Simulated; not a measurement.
# HfH3: from a guess to a relaxed structure

The task: take a trial cell of HfH3 to zero force and stress.

Method: DFT PBE, scalar-relativistic, plane waves, PAW.

### Step 1. The system as given

It takes space group P6/mmm (No. 191, hexagonal). Conventional cell: a = 5.367 Å, b = 5.367 Å, c = 3.347 Å, α = 90.00°, β = 90.00°, γ = 120.00°. Hf (site symmetry -6m2) has 12 H at 2.45 Å as nearest neighbours. Around H (site symmetry m2m) lie 3 H at 1.79 Å and 4 Hf at 2.45 Å.

As a file:

```
Hf H
1.0
     5.36717    0.00000    0.00000
    -2.68358    4.64810    0.00000
     0.00000    0.00000    3.34663
Hf H
2 6
Direct
  0.66667 0.33333 0.00000
  0.33333 0.66667 0.00000
  0.66667 0.66667 0.50000
  0.33333 0.00000 0.50000
  0.00000 0.33333 0.50000
  0.00000 0.66667 0.50000
  0.66667 0.00000 0.50000
  0.33333 0.33333 0.50000
```

The cell is invented: ordered vacancies on the cation sites of aluminium diboride (P6/mmm, No. 191). Lengths come from tabulated atomic sizes and are only a guess.

### Step 2. The guess as it stands, on a coarse mesh

The input, input.yaml:

```yaml
crystal:
  lattice:
    - [5.36716503, 0.0, 0.0]
    - [-2.68358252, 4.64810127, 0.0]
    - [0.0, 0.0, 3.34663291]
  atoms:
    - { symbol: Hf, position: [0.66666667, 0.33333333, 0.0] }
    - { symbol: Hf, position: [0.33333333, 0.66666667, 0.0] }
    - { symbol: H, position: [0.66666667, 0.66666667, 0.5] }
    - { symbol: H, position: [0.33333333, 0.0, 0.5] }
    - { symbol: H, position: [0.0, 0.33333333, 0.5] }
    - { symbol: H, position: [0.0, 0.66666667, 0.5] }
    - { symbol: H, position: [0.66666667, 0.0, 0.5] }
    - { symbol: H, position: [0.33333333, 0.33333333, 0.5] }
basis:
  ecutwfc: 420
kpoints:
  mp_grid: { grid: [6, 6, 6] }
hamiltonian:
  xc: pbe
scf:
  occupations: { method: gaussian, width: 0.1 }
  lower_state_search: "off"
output:
  forces: true
  stress: true
  eigenvalues: true
```

On the command line:

```bash
$ dft run input.yaml --threads 1 --pin off --max-ram 2048MiB --backend cpu --events-out ev --progress --plain --runs-dir out
```

Standard output, cut to the lines that bear on the results:

```text
[...]
SCF converged after 8 iterations
Free energy (F): -31534.224633 eV
[...]
E sigma→0 (E₀):  -31534.213988 eV
Entropy (-TS):   -0.021289 eV (-2.661 meV/atom)
Fermi energy:    10.622767 eV
[...]
--- Forces (eV/Å), atoms counted from 1 ---
  atom   1  Hf    -0.00000000    -0.00000000     0.00000000
  atom   2  Hf     0.00000000     0.00000000     0.00000000
  atom   3  H     -0.06373866    -0.11039860     0.00000000
  atom   4  H      0.12747733     0.00000000     0.00000000
  atom   5  H     -0.06373866     0.11039860     0.00000000
  atom   6  H      0.06373866    -0.11039860     0.00000000
  atom   7  H     -0.12747733    -0.00000000     0.00000000
  atom   8  H      0.06373866     0.11039860     0.00000000
[...]
--- Stress (GPa, compression-positive) ---
       -5.924231      -0.000000       0.000000
       -0.000000      -5.924231       0.000000
        0.000000       0.000000     -35.369594
  P = ⅓ Tr σ = -15.7394 GPa (-157.394 kbar)
--- Band table (eV; the first three rows and the last of 28) ---
[...]
```

Run time: 5.1 s. Hardware: 1 thread of Intel Xeon Platinum 8375C at 2.90GHz (Ice Lake), shared host; peak memory 0.4 GiB.

The probe gives pressure -15.7 GPa, largest force 0.13 eV/Å, gap on this mesh none (metal). A guess like this is first relaxed loosely on the coarse mesh.

### Step 3. Coarse relaxation

input.yaml, as its differences from that of step 2:

```diff
@@ -27 +27,6 @@
   eigenvalues: true
+relax:
+  adjacent_minimum: "off"
+  f_tol: 0.04
+  max_steps: 70
+  cell: { stress_tol: 0.4 }
```

On the command line:

```bash
$ dft run input.yaml --threads 1 --pin off --max-ram 2048MiB --backend cpu --events-out ev --progress --plain --runs-dir out
```

Standard output:

```text
Warning: RAYON_NUM_THREADS=1 ignored (pool sized by the plan → 1); use --threads N
Engine: dft, x86_64-unknown-linux-gnu
Pseudopotentials: kind: paw
Pseudopotential: Hf, paw, valence charge 26, recommended cutoff 420 eV (normal), Hf.paw
Pseudopotential: H, paw, valence charge 1, recommended cutoff 420 eV (normal), H.paw
Functional definition: PBE
  parameter kappa = 0.804
  parameter beta = 0.06672455060314922
  exchange = pbe_x(kappa = kappa, mu = beta*pi^2/3)
  correlation = pbe_c(beta = beta)
Crystal: 8 atoms, lattice volume = 83.489 Å³
Basis set: ecut = 420 eV, 1637 PW (Γ), exchange–correlation on 72×72×48 points (8 copies of the dense FFT grid, shifted against one another)
Bands: 37, of which v1, the nominal top of the filled ones, is band 29 counted from 1 (28 counted from 0)
Symmetry: 24 space group operations
Space group: P6/mmm (ITA 191), of the structure as read, at distance tolerance 4.4e-5 Å
k-points: 28 of 216
Non-local potential: Hf, projectors of the file, l = 0: 3, l = 1: 2, l = 2: 2, l = 3: 3
Non-local potential: H, projectors of the file, l = 0: 2, l = 1: 1
PAW form: soft (Blöchl's): semilocal exchange-correlation on the pseudo side does not see the compensation charge
PAW one-centre angular grid: Hf, 590 points (default); XC on 64 Gauss nodes
PAW one-centre angular grid: H, 110 points (default); XC on 64 Gauss nodes
Initial density: superposition of atomic densities (neutral atoms: chi_scale 0, normalization atom), corrected by the library's trained network
Initial wavefunctions: pseudopotential atomic-orbital guess
Functional: x = pbe(κ = 0.804, μ = 0.2195149727645171), c = pbe(β = 0.06672455060314922)
SCF iter   1: F=—  HF=-31534.242701 eV  |F-HF|=—  |Δ(HF+E_count)|=         —  Δρ=9.26e-3  dr2=8.98e-2  ethr=1.77e-3  ⟨swp⟩=4.8  Hψ=3365  notcnv=0  defer=1
preconditioner: auto → LDOS  [metal: Δε(μ)=0.076 eV  Ē_g=12.256 eV  σ=0.100 eV  W_gap=0.36  n_scr=26 (ndim 8)  ℏωp=26.3 eV  f_vac=0.082  D(μ)=4.08/eV (n_scr^D=32)  β→1.0]
SCF iter   2: F=—  HF=-31534.221407 eV  |F-HF|=—  |Δ(HF+E_count)|=   2.13e-2  Δρ=3.43e-3  dr2=7.89e-3  ethr=1.55e-4  ⟨swp⟩=2.0  Hψ=1455  notcnv=0  defer=23
SCF iter   3: F=—  HF=-31534.224883 eV  |F-HF|=—  |Δ(HF+E_count)|=   3.48e-3  Δρ=1.53e-3  dr2=1.97e-3  ethr=1.36e-5  ⟨swp⟩=2.0  Hψ=1786  notcnv=0  defer=23
SCF iter   4: F=—  HF=-31534.224544 eV  |F-HF|=—  |Δ(HF+E_count)|=   3.39e-4  Δρ=6.14e-4  dr2=1.65e-4  ethr=3.40e-6  ⟨swp⟩=2.0  Hψ=1782  notcnv=0  defer=23
SCF iter   5: F=—  HF=-31534.224618 eV  |F-HF|=—  |Δ(HF+E_count)|=   7.39e-5  Δρ=3.70e-4  dr2=5.62e-5  ethr=2.84e-7  ⟨swp⟩=2.0  Hψ=1786  notcnv=0  defer=23
SCF iter   6: F=—  HF=-31534.224623 eV  |F-HF|=—  |Δ(HF+E_count)|=   5.07e-6  Δρ=1.65e-4  dr2=1.12e-5  ethr=9.69e-8  ⟨swp⟩=2.0  Hψ=1651  notcnv=0  defer=23
SCF iter   7: F=—  HF=-31534.224633 eV  |F-HF|=—  |Δ(HF+E_count)|=   9.62e-6  Δρ=3.35e-5  dr2=4.98e-7  ethr=1.94e-8  ⟨swp⟩=2.0  Hψ=1700  notcnv=0  defer=23
SCF iter   8: F=-31534.224633 eV  HF=-31534.224633 eV  |F-HF|=1.11e-9  |Δ(HF+E_count)|=   4.00e-7  Δρ=3.44e-6  dr2=5.35e-9  ethr=1.72e-10  ⟨swp⟩=8.7  Hψ=4419  notcnv=0
SCF 1 converged in 8 iterations: F = -31534.224633 eV  dr2 = 5.35e-9
relax step   1: F+E_penalty+E_count = -31534.22463314 eV  Δ(F+E_penalty+E_count) = +0.000e0 eV  max|allowed force component| = 1.275e-1 eV/Å  Δτ_max = 0.0000 Å  P = -15.739 GPa  Ω = 83.489 Å³  (8 SCF iters, dr2 threshold 1.00e-7 eV, accepted)
Crystal: 8 atoms, lattice volume = 78.197 Å³
Basis set: ecut = 420 eV, 1529 PW (Γ), exchange–correlation on 72×72×48 points (8 copies of the dense FFT grid, shifted against one another)
Initial density: handed on by an earlier stage of this run
Initial wavefunctions: those handed on with the density
iter 1 solved again at ethr=1.34e-4 eV; its pass at ethr=3.10e-3 eV (dr2=7.77e-2 eV) is discarded
SCF iter   1: F=—  HF=-31535.136998 eV  |F-HF|=—  |Δ(HF+E_count)|=         —  Δρ=8.68e-3  dr2=8.07e-2  ethr=1.34e-4  ⟨swp⟩=2.0  Hψ=5434  notcnv=0
preconditioner: auto → LDOS  [metal: Δε(μ)=0.091 eV  Ē_g=17.088 eV  σ=0.100 eV  W_gap=0.43  n_scr=26 (ndim 8)  ℏωp=30.9 eV  f_vac=0.079  D(μ)=3.01/eV (n_scr^D=26)  β→1.0]
SCF iter   2: F=—  HF=-31535.107167 eV  |F-HF|=—  |Δ(HF+E_count)|=   2.98e-2  Δρ=4.73e-3  dr2=1.05e-2  ethr=1.34e-4  ⟨swp⟩=2.0  Hψ=2072  notcnv=0
SCF iter   3: F=—  HF=-31535.110821 eV  |F-HF|=—  |Δ(HF+E_count)|=   3.65e-3  Δρ=1.85e-3  dr2=2.08e-3  ethr=1.82e-5  ⟨swp⟩=2.0  Hψ=1912  notcnv=0  defer=2
SCF iter   4: F=—  HF=-31535.109454 eV  |F-HF|=—  |Δ(HF+E_count)|=   1.37e-3  Δρ=9.24e-4  dr2=5.50e-4  ethr=3.58e-6  ⟨swp⟩=2.0  Hψ=1838  notcnv=0  defer=2
SCF iter   5: F=—  HF=-31535.109549 eV  |F-HF|=—  |Δ(HF+E_count)|=   9.53e-5  Δρ=4.06e-4  dr2=6.37e-5  ethr=9.49e-7  ⟨swp⟩=1.6  Hψ=1068  notcnv=0  defer=2
SCF iter   6: F=—  HF=-31535.109621 eV  |F-HF|=—  |Δ(HF+E_count)|=   7.21e-5  Δρ=9.45e-5  dr2=2.68e-6  ethr=1.10e-7  ⟨swp⟩=2.0  Hψ=1723  notcnv=0  defer=2
SCF iter   7: F=-31535.109626 eV  HF=-31535.109625 eV  |F-HF|=1.23e-7  |Δ(HF+E_count)|=   3.92e-6  Δρ=1.83e-5  dr2=1.05e-7  ethr=1.38e-9  ⟨swp⟩=7.6  Hψ=5232  notcnv=0
SCF 2 converged in 7 iterations: F = -31535.109626 eV  dr2 = 1.05e-7
relax step   2: F+E_penalty+E_count = -31535.10962554 eV  Δ(F+E_penalty+E_count) = -8.850e-1 eV  max|allowed force component| = 7.844e-2 eV/Å  Δτ_max = 0.0054 Å  P = -12.610 GPa  Ω = 78.197 Å³  energy of the carried Pulay correction = +4.084e-3 eV  (7 SCF iters, dr2 threshold 8.00e-7 eV, accepted)
Crystal: 8 atoms, lattice volume = 73.589 Å³
Basis set: ecut = 420 eV, 1433 PW (Γ), exchange–correlation on 72×72×48 points (8 copies of the dense FFT grid, shifted against one another)
iter 1 solved again at ethr=1.54e-4 eV; its pass at ethr=3.10e-3 eV (dr2=8.95e-2 eV) is discarded
SCF iter   1: F=—  HF=-31535.819415 eV  |F-HF|=—  |Δ(HF+E_count)|=         —  Δρ=9.81e-3  dr2=9.29e-2  ethr=1.54e-4  ⟨swp⟩=1.9  Hψ=6137  notcnv=0
preconditioner: auto → LDOS  [metal: Δε(μ)=0.020 eV  Ē_g=17.244 eV  σ=0.100 eV  W_gap=0.11  n_scr=26 (ndim 8)  ℏωp=31.8 eV  f_vac=0.079  D(μ)=3.83/eV (n_scr^D=32)  β→1.0]
SCF iter   2: F=—  HF=-31535.783716 eV  |F-HF|=—  |Δ(HF+E_count)|=   3.57e-2  Δρ=5.28e-3  dr2=9.38e-3  ethr=1.54e-4  ⟨swp⟩=2.0  Hψ=2073  notcnv=0
SCF iter   3: F=—  HF=-31535.790788 eV  |F-HF|=—  |Δ(HF+E_count)|=   7.07e-3  Δρ=2.03e-3  dr2=2.58e-3  ethr=1.62e-5  ⟨swp⟩=2.0  Hψ=1924  notcnv=0  defer=2
SCF iter   4: F=—  HF=-31535.789611 eV  |F-HF|=—  |Δ(HF+E_count)|=   1.18e-3  Δρ=9.68e-4  dr2=7.39e-4  ethr=4.44e-6  ⟨swp⟩=2.1  Hψ=1849  notcnv=0  defer=2
SCF iter   5: F=—  HF=-31535.789500 eV  |F-HF|=—  |Δ(HF+E_count)|=   1.11e-4  Δρ=4.10e-4  dr2=9.90e-5  ethr=1.27e-6  ⟨swp⟩=2.3  Hψ=1832  notcnv=0  defer=2
SCF iter   6: F=—  HF=-31535.789533 eV  |F-HF|=—  |Δ(HF+E_count)|=   3.24e-5  Δρ=1.16e-4  dr2=5.96e-6  ethr=1.71e-7  ⟨swp⟩=2.0  Hψ=1425  notcnv=0  defer=2
SCF iter   7: F=-31535.789538 eV  HF=-31535.789537 eV  |F-HF|=2.31e-7  |Δ(HF+E_count)|=   4.51e-6  Δρ=2.37e-5  dr2=1.49e-7  ethr=1.38e-9  ⟨swp⟩=6.4  Hψ=6169  notcnv=0
SCF 3 converged in 7 iterations: F = -31535.789538 eV  dr2 = 1.49e-7
relax step   3: F+E_penalty+E_count = -31535.78953751 eV  Δ(F+E_penalty+E_count) = -6.799e-1 eV  max|allowed force component| = 7.511e-3 eV/Å  Δτ_max = 0.0030 Å  P = -8.206 GPa  Ω = 73.589 Å³  energy of the carried Pulay correction = +7.866e-3 eV  (7 SCF iters, dr2 threshold 8.00e-7 eV, accepted)
[... 13 lines left out ...]
relax step   4: F+E_penalty+E_count = -31536.19667089 eV  Δ(F+E_penalty+E_count) = -4.071e-1 eV  max|allowed force component| = 5.786e-2 eV/Å  Δτ_max = 0.0053 Å  P = -2.554 GPa  Ω = 69.663 Å³  energy of the carried Pulay correction = +1.127e-2 eV  (7 SCF iters, dr2 threshold 8.00e-7 eV, accepted)
[... 13 lines left out ...]
relax step   5: F+E_penalty+E_count = -31536.22192511 eV  Δ(F+E_penalty+E_count) = -2.525e-2 eV  max|allowed force component| = 1.395e-1 eV/Å  Δτ_max = 0.0381 Å  P = +1.279 GPa  Ω = 68.437 Å³  energy of the carried Pulay correction = +1.237e-2 eV  (7 SCF iters, dr2 threshold 8.00e-7 eV, accepted)
[... 13 lines left out ...]
relax step   6: F+E_penalty+E_count = -31536.28298452 eV  Δ(F+E_penalty+E_count) = -6.106e-2 eV  max|allowed force component| = 2.631e-2 eV/Å  Δτ_max = 0.0290 Å  P = -0.184 GPa  Ω = 68.716 Å³  energy of the carried Pulay correction = +1.211e-2 eV  (7 SCF iters, dr2 threshold 8.00e-7 eV, accepted)
[... 9 lines left out ...]
relax step   7: F+E_penalty+E_count = -31536.28504184 eV  Δ(F+E_penalty+E_count) = -2.057e-3 eV  max|allowed force component| = 6.261e-4 eV/Å  Δτ_max = 0.0047 Å  P = +0.023 GPa  Ω = 68.665 Å³  energy of the carried Pulay correction = +1.216e-2 eV  (5 SCF iters, dr2 threshold 8.00e-7 eV, accepted)
Basis set: ecut = 420 eV, 1323 PW (Γ), exchange–correlation on 72×72×40 points (8 copies of the dense FFT grid, shifted against one another)
Initial wavefunctions: pseudopotential atomic-orbital guess (no wavefunctions were taken with the density)
iter 1 solved again at ethr=5.52e-8 eV; its pass at ethr=3.10e-3 eV (dr2=3.20e-5 eV) is discarded
SCF iter   1: F=—  HF=-31536.278678 eV  |F-HF|=—  |Δ(HF+E_count)|=         —  Δρ=3.50e-4  dr2=8.96e-6  ethr=5.52e-8  ⟨swp⟩=3.9  Hψ=6458  notcnv=0
preconditioner: auto → LDOS  [insulator: Δε(μ)=0.118 eV  Ē_g=17.506 eV  σ=0.100 eV  W_gap=0.52  n_scr=26 (ndim 8)  ℏωp=32.9 eV  f_vac=0.091  D(μ)=2.81/eV (n_scr^D=32)  ε∞_Penn≈4.5  β→1.0]
SCF iter   2: F=—  HF=-31536.278740 eV  |F-HF|=—  |Δ(HF+E_count)|=   6.22e-5  Δρ=1.44e-4  dr2=1.12e-5  ethr=1.54e-8  ⟨swp⟩=2.9  Hψ=2139  notcnv=0
SCF iter   3: F=—  HF=-31536.278719 eV  |F-HF|=—  |Δ(HF+E_count)|=   2.09e-5  Δρ=5.75e-5  dr2=1.25e-6  ethr=1.54e-8  ⟨swp⟩=2.5  Hψ=1931  notcnv=0
SCF iter   4: F=—  HF=-31536.278723 eV  |F-HF|=—  |Δ(HF+E_count)|=   3.78e-6  Δρ=1.82e-5  dr2=6.98e-8  ethr=2.16e-9  ⟨swp⟩=2.0  Hψ=1851  notcnv=0
SCF iter   5: F=—  HF=-31536.278723 eV  |F-HF|=—  |Δ(HF+E_count)|=   7.36e-8  Δρ=7.78e-6  dr2=1.14e-8  ethr=1.20e-10  ⟨swp⟩=2.3  Hψ=1692  notcnv=0
SCF iter   6: F=-31536.278723 eV  HF=-31536.278723 eV  |F-HF|=7.64e-11  |Δ(HF+E_count)|=   1.82e-8  Δρ=8.87e-7  dr2=3.41e-10  ethr=8.83e-12  ⟨swp⟩=4.9  Hψ=3861  notcnv=0
SCF 8 converged in 6 iterations: F = -31536.278723 eV  dr2 = 3.41e-10
relax step   8: F+E_penalty+E_count = -31536.27872281 eV  Δ(F+E_penalty+E_count) = +6.319e-3 eV  max|allowed force component| = 1.014e-3 eV/Å  Δτ_max = 0.0000 Å  P = -0.031 GPa  Ω = 68.665 Å³  stress off target by 5.19e-2 GPa  SCF on the basis re-selected at this cell (its energy is not comparable with the rows above)  (6 SCF iters)
basis re-selected at this cell: Δ(F+E_penalty+E_count) = +6.319e-3 eV, ΔP = -0.054 GPa vs the last step (what re-selecting the basis moved, of the pressure what is left beyond the Pulay correction that the steps carried, after the strain that the cell walked since its last selection, with what the two solves' SCF thresholds leave and, on support functions, any second-order correction that the steps lacked; it is no measure of the basis error at this ecutwfc). The dense FFT grid was sized anew with the basis: this SCF ran on 36×36×20 points, the steps before it on 36×36×24, so part of this shift can come from that change (see relax.cell in the input reference). This SCF's stress stands 5.19e-2 GPa from its target on what of the cell is left free (relax.cell.stress_tol is 4.00e-1 GPa) and its largest allowed force component is 1.01e-3 eV/Å (relax.f_tol is 4.00e-2 eV/Å): within both
SCF converged after 6 iterations
Free energy (F): -31536.278723 eV
Harris-Foulkes:  -31536.278723 eV  (|F-HF|=7.64e-11)
Internal energy: -31536.264660 eV  (E = F + TS)
E sigma→0 (E₀):  -31536.271691 eV
Entropy (-TS):   -0.014063 eV (-1.758 meV/atom)
Fermi energy:    13.316339 eV
--- Per-component energies (eV) ---
  E_band       = -233.272936
  E_kinetic    = 931.146233
  E_local      = -13432.398619  (includes V_loc(G=0)·N_el)
  E_nonlocal   = -2480.717066
  E_hartree    = 6254.677552
  E_xc         = -654.776338
  E_vxc        = -603.566591  (∫ρ·V_xc dr)
  E_paw        = -13857.615297  (= ΣΔE_a)
  E_vpaw       = 2842.914828  (= ΣTr[D̂ρ^β])
  E_aug_tail   = -0.006736  (compensation charges beyond the density's cutoff)
  E_ewald      = -8296.574390
  E_smearing   = -0.014063  (= −TS)
  E_closure    = 0.000000  (closes the sum)
  Σ components = -31536.278723   (vs F -31536.278723, Δ=0.00e0)
--- Forces (eV/Å), atoms counted from 1 ---
  atom   1  Hf    -0.00000000    -0.00000000     0.00000000
  atom   2  Hf     0.00000000     0.00000000     0.00000000
  atom   3  H      0.00050723     0.00087855     0.00000000
  atom   4  H     -0.00101446    -0.00000000     0.00000000
  atom   5  H      0.00050723    -0.00087855     0.00000000
  atom   6  H     -0.00050723     0.00087855     0.00000000
  atom   7  H      0.00101446     0.00000000     0.00000000
  atom   8  H     -0.00050723    -0.00087855     0.00000000
  max |Σ_I F_I| component: 9.97e-18 eV/Å
--- Stress (GPa, compression-positive) ---
       -0.051870       0.000000       0.000000
        0.000000      -0.051870       0.000000
        0.000000       0.000000       0.009460
  P = ⅓ Tr σ = -0.0314 GPa (-0.314 kbar)
--- Band table (eV; the first three rows and the last of 28) ---
  k-point 0: bands = ["-48.6183", "-48.5746", "-17.6352", "-17.6352", "-17.2458", "-17.2458", "-16.4671", "-16.4001", "1.3929", "1.3935", "1.4548", "1.4569", "1.4594", "1.4594", "1.4700", "1.4700", "1.4781", "1.4781", "1.4836", "1.4836", "1.6166", "1.6373", "2.8548", "8.1207", "8.1207", "8.4525", "8.4525", "10.9111", "11.6560", "15.7077", "15.7077", "16.3141", "17.1489", "17.4700", "17.4700", "19.0396", "19.0396"]
  k-point 1: bands = ["-48.5896", "-48.5466", "-17.5810", "-17.5810", "-17.2023", "-17.2023", "-16.8762", "-16.7830", "1.3963", "1.3964", "1.4554", "1.4574", "1.4574", "1.4577", "1.4651", "1.4651", "1.4840", "1.4840", "1.5066", "1.5066", "1.5715", "1.5938", "3.5571", "8.2208", "8.2208", "8.4052", "8.4052", "12.5560", "12.6008", "14.9673", "14.9673", "16.6233", "16.8575", "16.8575", "17.2413", "18.3831", "18.3831"]
  k-point 2: bands = ["-48.5317", "-48.4900", "-17.6309", "-17.4960", "-17.4705", "-17.4705", "-17.1142", "-17.1142", "1.4008", "1.4030", "1.4364", "1.4364", "1.4416", "1.4416", "1.4565", "1.4592", "1.4955", "1.5277", "1.5354", "1.5354", "1.5548", "1.5548", "5.2574", "7.6126", "7.6126", "9.0132", "9.0132", "12.3778", "14.6323", "14.6323", "15.0544", "15.0544", "16.7128", "17.3524", "18.5074", "18.8683", "18.8683"]
  k-point 27: bands = ["-48.4820", "-48.4820", "-17.9061", "-17.9061", "-17.4542", "-17.2439", "-17.2439", "-17.0277", "1.4050", "1.4277", "1.4277", "1.4306", "1.4306", "1.4314", "1.4314", "1.4580", "1.4863", "1.4863", "1.5629", "1.5739", "1.5739", "1.5836", "5.8440", "6.7931", "6.7931", "12.7438", "12.7868", "12.7868", "13.0599", "13.0599", "13.0982", "14.0943", "16.2870", "16.2870", "16.5431", "17.4560", "17.4560"]
--- Relaxed structure (7 steps of the walk, 7 accepted, 1 SCFs on fresh bases) ---
  F+E_penalty+E_count = -31536.27872281 eV   max|allowed force component| = 1.014e-3 eV/Å   (the final SCF, on the basis selected at the relaxed cell)
  cell:  # Å, volume = 68.6653 Å³
    - [5.366337147070038, 2.886305963796949e-9, 0.0]
    - [-2.683168576034633, 4.647384293191609, 0.0]
    - [0.0, 0.0, 2.7532825767503595]
  atoms:
    - { symbol: Hf, position: [0.6666666666666666, 0.3333333333333333, 0.0] }
    - { symbol: Hf, position: [0.3333333333333332, 0.6666666666666666, 0.0] }
    - { symbol: H, position: [0.668657433955261, 0.6686574339552611, 0.5] }
    - { symbol: H, position: [0.331342566044739, -5.224694278192722e-19, 0.5] }
    - { symbol: H, position: [-5.551115123125783e-17, 0.33134256604473894, 0.5] }
    - { symbol: H, position: [-1.6653345369377348e-16, 0.6686574339552611, 0.5] }
    - { symbol: H, position: [0.6686574339552611, -1.0732430633449425e-19, 0.5] }
    - { symbol: H, position: [0.33134256604473894, 0.331342566044739, 0.5] }
```

Run time: 61 s. Hardware: 1 thread of Intel Xeon Platinum 8375C at 2.90GHz (Ice Lake), shared host; peak memory 0.45 GiB.

Step by step:

| step | energy from step 1 (eV/cell) | largest force component (eV/Å) | pressure (GPa) | volume (Å³) |
| --- | --- | --- | --- | --- |
| 1 | 0.0000 | 0.1275 | -15.74 | 83.49 |
| 2 | -0.8850 | 0.0784 | -12.61 | 78.20 |
| 3 | -1.5649 | 0.0075 | -8.21 | 73.59 |
| 4 | -1.9720 | 0.0579 | -2.55 | 69.66 |
| 5 | -1.9973 | 0.1395 | 1.28 | 68.44 |
| 6 | -2.0584 | 0.0263 | -0.18 | 68.72 |
| 7 | -2.0604 | 0.0006 | 0.02 | 68.67 |
| 8 | -2.0541 | 0.0010 | -0.03 | 68.67 |

Step 1 is the start. Step 8 repeats the geometry before it on a plane-wave basis chosen anew for that cell, so its energy need not be comparable with the rows above.

|  | before | after | change |
| --- | --- | --- | --- |
| a (Å) | 5.367 | 5.366 | 0.0 % |
| b (Å) | 5.367 | 5.366 | 0.0 % |
| c (Å) | 3.347 | 2.753 | -17.7 % |
| volume (Å³/atom) | 10.44 | 8.58 | -17.8 % |
| shortest distance (Å) | 1.789 | 1.778 | -0.6 % |
| space group (0.01 Å) | P6/mmm | P6/mmm | same |

The run keeps the 24 symmetry operations of the start, so it could not have lowered the symmetry.

(Continued in part 2 of 2.)
